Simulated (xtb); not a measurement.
# GFN2-xTB run of C2H10Si3 (SMILES [SiH3]/C=C/[SiH2][SiH3])

We compute a structure relaxation of C2H10Si3. 

The calculation is run with xtb 6.7.1.

2 further runs of the same task are left out: 2 set aside as unsound or not needed.

## 1. The system as given

C2H10Si3: 15 atoms, total charge 0, spin state singlet. As SMILES, `[SiH3]/C=C/[SiH2][SiH3]`. All atoms were displaced at random from a relaxed shape. The run starts from this shape.

Bond lengths: Si1–C2 1.784 Å, C2–C3 1.451 Å, C3–Si4 1.893 Å, Si4–Si5 2.281 Å, Si1–H6 1.496 Å, Si1–H7 1.627 Å, Si1–H8 1.396 Å, C2–H9 1.033 Å, C3–H10 1.108 Å, Si4–H11 1.375 Å, Si4–H12 1.509 Å, Si5–H13 1.506 Å, Si5–H14 1.510 Å, Si5–H15 1.494 Å. Some angles: Si1–C2–C3 128.1°, C2–C3–Si4 124.6°, C3–Si4–Si5 108.0°, Si1–C2–H9 118.8°, C3–C2–H9 112.8°, C2–Si1–H6 112.4°, C2–Si1–H7 103.3°, C2–Si1–H8 111.4°, C2–C3–H10 114.7°, Si4–C3–H10 120.6°.

## 2. A geometry optimisation at GFN2-xTB

Input file xcontrol:

```
$chrg 0
$spin 0
$opt
   hessian=old
$end
```

Input file struc.xyz:

```xyz
15

Si    -0.67491000     1.61287000     2.40457000
C     -0.42212000     0.37016000     1.14990000
C      0.81425000     0.01208000     0.47996000
Si     0.99495000    -1.40853000    -0.75821000
Si    -0.32323000    -0.94586000    -2.56188000
H      0.30223000     1.49286000     3.53123000
H     -0.22648000     2.98976000     1.66342000
H     -2.02396000     1.72184000     2.74759000
H     -1.20710000    -0.25410000     0.90247000
H      1.69057000     0.62792000     0.76465000
H      0.74412000    -2.62784000    -0.17474000
H      2.44917000    -1.41177000    -1.15950000
H     -0.02489000     0.36552000    -3.23994000
H     -0.19911000    -1.92510000    -3.70426000
H     -1.76509000    -0.77471000    -2.21019000
```

The run is started by

```
$ xtb struc.xyz --opt normal --gfn 2 -I xcontrol | tee struc.out
```

Standard output:

```text
* xtb version 6.7.1
   ID    Z sym.   atoms
    1   14 Si     1, 4, 5
    2    6 C      2, 3
    3    1 H      6-15

           -------------------------------------------------
          |                Calculation Setup                |
           -------------------------------------------------

          program call               : xtb struc.xyz --opt normal --gfn 2 -I xcontrol
          coordinate file            : struc.xyz
          omp threads                :                     1

           -------------------------------------------------
          |                 G F N 2 - x T B                 |
           -------------------------------------------------

      * Hamiltonian:
        H0-scaling (s, p, d)           1.850000    2.230000    2.230000
        zeta-weighting                 0.500000
      * Dispersion:
        s8                             2.700000
        a1                             0.520000
        a2                             5.000000
        s9                             5.000000
      * Repulsion:
        kExp                           1.500000    1.000000
        rExp                           1.000000
      * Coulomb:
        alpha                          2.000000
        third order                    shell-resolved
        anisotropic                    true
        a3                             3.000000
        a5                             4.000000
        cn-shift                       1.200000
        cn-exp                         4.000000
        max-rad                        5.000000

          ...................................................
          :                      SETUP                      :
          :.................................................:
          :  # basis functions                  48          :
          :  # atomic orbitals                  45          :
          :  # shells                           23          :
          :  # electrons                        30          :
          :  max. iterations                   250          :
          :  Hamiltonian                  GFN2-xTB          :
          :  restarted?                      false          :
          :  GBSA solvation                  false          :
          :  PC potential                    false          :
          :  electronic temp.          300.0000000     K    :
          :  accuracy                    1.0000000          :
          :  -> integral cutoff          0.2500000E+02      :
          :  -> integral neglect         0.1000000E-07      :
          :  -> SCF convergence          0.1000000E-05 Eh   :
          :  -> wf. convergence          0.1000000E-03 e    :
          :  Broyden damping             0.4000000          :
          :  net charge                          0          :
          :  unpaired electrons                  0          :
          ...................................................

 iter      E             dE          RMSdq      gap      omega  full diag
   1    -14.5047913 -0.145048E+02  0.548E+00    2.82       0.0  T
   2    -14.6500480 -0.145257E+00  0.250E+00    2.73       1.0  T
   3    -14.6523171 -0.226916E-02  0.170E+00    2.45       1.0  T
[... 10 lines of this table left out ...]
  14    -14.6545528 -0.106411E-08  0.217E-04    2.58     119.2  T

   *** convergence criteria satisfied after 14 iterations ***

         #    Occupation            Energy/Eh            Energy/eV
      -------------------------------------------------------------
         1        2.0000           -0.7589296             -20.6515
       ...           ...                  ...                  ...
         9        2.0000           -0.4279400             -11.6448
        10        2.0000           -0.4251885             -11.5700
        11        2.0000           -0.4168660             -11.3435
[... 8 lines of this table left out ...]
        20                         -0.1770260              -4.8171
       ...                                ...                  ...
        45                          0.9948151              27.0703
      -------------------------------------------------------------
                  HL-Gap            0.0947048 Eh            2.5771 eV
             Fermi-level           -0.3191311 Eh           -8.6840 eV

 SCC (total)                   0 d,  0 h,  0 min,  0.013 sec
 SCC setup                      ...        0 min,  0.000 sec (  0.706%)
 Dispersion                     ...        0 min,  0.000 sec (  0.573%)
 classical contributions        ...        0 min,  0.000 sec (  0.158%)
 integral evaluation            ...        0 min,  0.002 sec ( 13.696%)
 iterations                     ...        0 min,  0.007 sec ( 55.306%)
 molecular gradient             ...        0 min,  0.004 sec ( 28.640%)
 printout                       ...        0 min,  0.000 sec (  0.856%)

[... 3 lines left out ...]
         :: total energy             -14.472365316827 Eh    ::
[... 39 lines left out ...]
          :   energy convergence         0.5000000E-05 Eh   :
          :   grad. convergence          0.1000000E-02 Eh/α :
[... 26 lines left out ...]
 * total energy  :   -14.4723653 Eh     change       -0.1612239E-09 Eh
[... 16 lines left out ...]
 * total energy  :   -14.5030084 Eh     change       -0.3064309E-01 Eh
[... 16 lines left out ...]
 * total energy  :   -14.5057739 Eh     change       -0.2765490E-02 Eh
[... 16 lines left out ...]
 * total energy  :   -14.5065172 Eh     change       -0.7433197E-03 Eh
[... 16 lines left out ...]
 * total energy  :   -14.5065624 Eh     change       -0.4516816E-04 Eh
[... 18 lines left out ...]
 * total energy  :   -14.5065715 Eh     change       -0.9134187E-05 Eh
[... 18 lines left out ...]
 * total energy  :   -14.5065757 Eh     change       -0.4147921E-05 Eh
[... 18 lines left out ...]
 * total energy  :   -14.5065796 Eh     change       -0.3919016E-05 Eh
[... 4 lines left out ...]
   *** GEOMETRY OPTIMIZATION CONVERGED AFTER 8 ITERATIONS ***
[... 2 lines left out ...]
 total energy gain   :        -0.0342143 Eh      -21.4698 kcal/mol
[... 15 lines left out ...]
 final structure:
[... 41 lines left out ...]
          |                Final Singlepoint                |
[... 18 lines left out ...]
          :  -> SCF convergence          0.1000000E-05 Eh   :
          :  -> wf. convergence          0.1000000E-03 e    :
[... 10 lines left out ...]
   *** convergence criteria satisfied after 3 iterations ***
[... 25 lines left out ...]
         :::::::::::::::::::::::::::::::::::::::::::::::::::::
         ::                     SUMMARY                     ::
         :::::::::::::::::::::::::::::::::::::::::::::::::::::
         :: total energy             -14.506579580906 Eh    ::
         :: gradient norm              0.000984381370 Eh/a0 ::
         :: HOMO-LUMO gap              3.123614879796 eV    ::
         ::.................................................::
         :: SCC energy               -14.695218855057 Eh    ::
         :: -> isotropic ES            0.028713650330 Eh    ::
         :: -> anisotropic ES          0.005468162016 Eh    ::
         :: -> anisotropic XC          0.012007210382 Eh    ::
         :: -> dispersion             -0.011312357399 Eh    ::
         :: repulsion energy           0.188639274151 Eh    ::
         :: add. restraining           0.000000000000 Eh    ::
         :: total charge               0.000000000000 e     ::
         :::::::::::::::::::::::::::::::::::::::::::::::::::::

           -------------------------------------------------
          |                Property Printout                |
           -------------------------------------------------

    * Orbital Energies and Occupations

         #    Occupation            Energy/Eh            Energy/eV
      -------------------------------------------------------------
         1        2.0000           -0.7554855             -20.5578
       ...           ...                  ...                  ...
         3        2.0000           -0.6503108             -17.6959
         4        2.0000           -0.5833743             -15.8744
         5        2.0000           -0.5279856             -14.3672
[... 20 lines of this table left out ...]
        26                         -0.0821450              -2.2353
       ...                                ...                  ...
        45                          0.7814340              21.2639
      -------------------------------------------------------------
                  HL-Gap            0.1147907 Eh            3.1236 eV
             Fermi-level           -0.3052110 Eh           -8.3052 eV

     #   Z          covCN         q      C6AA      α(0)
     1  14 Si       3.646     0.440    99.049    19.083
     2   6 C        2.799    -0.138    31.512     9.196
     3   6 C        2.798    -0.141    31.591     9.208
[... 11 lines of this table left out ...]
    15   1 H        0.917    -0.119     6.271     3.916

 Mol. C6AA /au·bohr⁶  :       4102.989268
 Mol. C8AA /au·bohr⁸  :     154324.696567
 Mol. α(0) /au        :        112.118635

Wiberg/Mayer (AO) data.
largest (>0.10) Wiberg bond orders for each atom

 ---------------------------------------------------------------------------
     #   Z sym  total        # sym  WBO       # sym  WBO       # sym  WBO
 ---------------------------------------------------------------------------
     1  14 Si   3.656 --     2 C    0.911     8 H    0.896     6 H    0.896
                             7 H    0.895
     2   6 C    3.969 --     3 C    1.956     9 H    0.980     1 Si   0.911
     3   6 C    3.965 --     2 C    1.956    10 H    0.980     4 Si   0.908
     4  14 Si   3.673 --     3 C    0.908    12 H    0.889    11 H    0.889
                             5 Si   0.843
     5  14 Si   3.652 --    14 H    0.901    13 H    0.900    15 H    0.900
                             4 Si   0.843
     6   1 H    0.989 --     1 Si   0.896
     7   1 H    0.989 --     1 Si   0.895
     8   1 H    0.986 --     1 Si   0.896
[... 6 lines of this table left out ...]
    15   1 H    0.986 --     5 Si   0.900
 ---------------------------------------------------------------------------

Topologies differ in total number of bonds
Writing topology from bond orders to xtbtopo.mol

molecular dipole:
                 x           y           z       tot (Debye)
 q only:        0.050      -0.045      -0.045
   full:        0.057      -0.035      -0.020       0.176
molecular quadrupole (traceless):
                xx          xy          yy          xz          yz          zz
 q only:       -0.413      -0.026       0.994      -1.409       0.969      -0.580
  q+dip:        1.742       1.626       0.722      -1.607      -0.301      -2.464
   full:        0.911       1.296       0.974      -1.649       0.015      -1.885

           -------------------------------------------------
          |                Geometry Summary                 |
           -------------------------------------------------

      molecular mass/u    :      118.3573754
   center of mass at/Å    :        0.0619236      -0.0977862      -0.0877488
  moments of inertia/u·Å² :        0.1018764E+03   0.5985019E+03   0.6708691E+03
rotational constants/cm⁻¹ :        0.1654714E+00   0.2816638E-01   0.2512805E-01

 * 12 selected distances

     #   Z          #   Z                                           value/Å
     2   6 C        3   6 C                                       1.3322835
     4  14 Si       5  14 Si                                      2.3121965 (max)
     1  14 Si       6   1 H                                       1.4656353
     1  14 Si       7   1 H                                       1.4669845
     1  14 Si       8   1 H                                       1.4644385
     2   6 C        9   1 H                                       1.0850223
     3   6 C       10   1 H                                       1.0846056 (min)
     4  14 Si      11   1 H                                       1.4727571
     4  14 Si      12   1 H                                       1.4709359
     5  14 Si      13   1 H                                       1.4664281
     5  14 Si      14   1 H                                       1.4659755
     5  14 Si      15   1 H                                       1.4666112

 * 4 distinct bonds (by element types)

   Z      Z             #   av. dist./Å        max./Å        min./Å
   1 H    6 C           2     1.0848140     1.0850223     1.0846056
   6 C    6 C           1     1.3322835     1.3322835     1.3322835
   1 H   14 Si          8     1.4674708     1.4727571     1.4644385
  14 Si  14 Si          1     2.3121965     2.3121965     2.3121965

optimized geometry written to: xtbopt.xyz

           -------------------------------------------------
          | TOTAL ENERGY              -14.506579580906 Eh   |
          | GRADIENT NORM               0.000984381370 Eh/α |
          | HOMO-LUMO GAP               3.123614879796 eV   |
           -------------------------------------------------

------------------------------------------------------------------------
------------------------------------------------------------------------
 total:
 * wall-time:     0 d,  0 h,  0 min,  0.172 sec
 *  cpu-time:     0 d,  0 h,  0 min,  0.167 sec
 * ratio c/w:     0.968 speedup
 SCF:
 * wall-time:     0 d,  0 h,  0 min,  0.013 sec
 *  cpu-time:     0 d,  0 h,  0 min,  0.013 sec
 * ratio c/w:     0.999 speedup
 ANC optimizer:
 * wall-time:     0 d,  0 h,  0 min,  0.147 sec
 *  cpu-time:     0 d,  0 h,  0 min,  0.142 sec
 * ratio c/w:     0.963 speedup
```

Standard error:

```text
normal termination of xtb
```

It took 0.2 s on 1 thread of Intel Xeon at 2.70GHz, shared host.

Step by step:

```csv
step,energy from the first frame kept (eV)
0,0.0000
1,-0.8338
2,-0.9091
3,-0.9293
4,-0.9305
5,-0.9308
6,-0.9309
7,-0.9310
```

After the run. Bond lengths: Si1–C2 1.884 Å, C2–C3 1.332 Å, C3–Si4 1.887 Å, Si4–Si5 2.312 Å, Si1–H6 1.466 Å, Si1–H7 1.467 Å, Si1–H8 1.464 Å, C2–H9 1.085 Å, C3–H10 1.085 Å, Si4–H11 1.473 Å, Si4–H12 1.471 Å, Si5–H13 1.466 Å, Si5–H14 1.466 Å, Si5–H15 1.467 Å. Some angles: Si1–C2–C3 124.6°, C2–C3–Si4 124.1°, C3–Si4–Si5 109.3°, Si1–C2–H9 117.6°, C3–C2–H9 117.8°, C2–Si1–H6 110.0°, C2–Si1–H7 109.3°, C2–Si1–H8 108.9°, C2–C3–H10 117.9°, Si4–C3–H10 118.0°.

## 3. Outcome

At GFN2-xTB:

```
                      quantity          value
       total energy at the end   -14.50658 Eh
                 dipole moment         0.18 D
                   HOMO energy       -9.87 eV
                   LUMO energy       -6.74 eV
                 HOMO–LUMO gap        3.12 eV
             dispersion energy  -29.70 kJ/mol
mean polarisability (D4 model)    112.1 bohr³
```

What this shows: At the final geometry: Bond lengths: Si1–C2 1.884 Å, C2–C3 1.332 Å, C3–Si4 1.887 Å, Si4–Si5 2.312 Å, Si1–H6 1.466 Å, Si1–H7 1.467 Å, Si1–H8 1.464 Å, C2–H9 1.085 Å, C3–H10 1.085 Å, Si4–H11 1.473 Å, Si4–H12 1.471 Å, Si5–H13 1.466 Å, Si5–H14 1.466 Å, Si5–H15 1.467 Å. Some angles: Si1–C2–C3 124.6°, C2–C3–Si4 124.1°, C3–Si4–Si5 109.3°, Si1–C2–H9 117.6°, C3–C2–H9 117.8°, C2–Si1–H6 110.0°, C2–Si1–H7 109.3°, C2–Si1–H8 108.9°, C2–C3–H10 117.9°, Si4–C3–H10 118.0°. The optimisation took 8 steps and changed the energy by -0.931 eV.
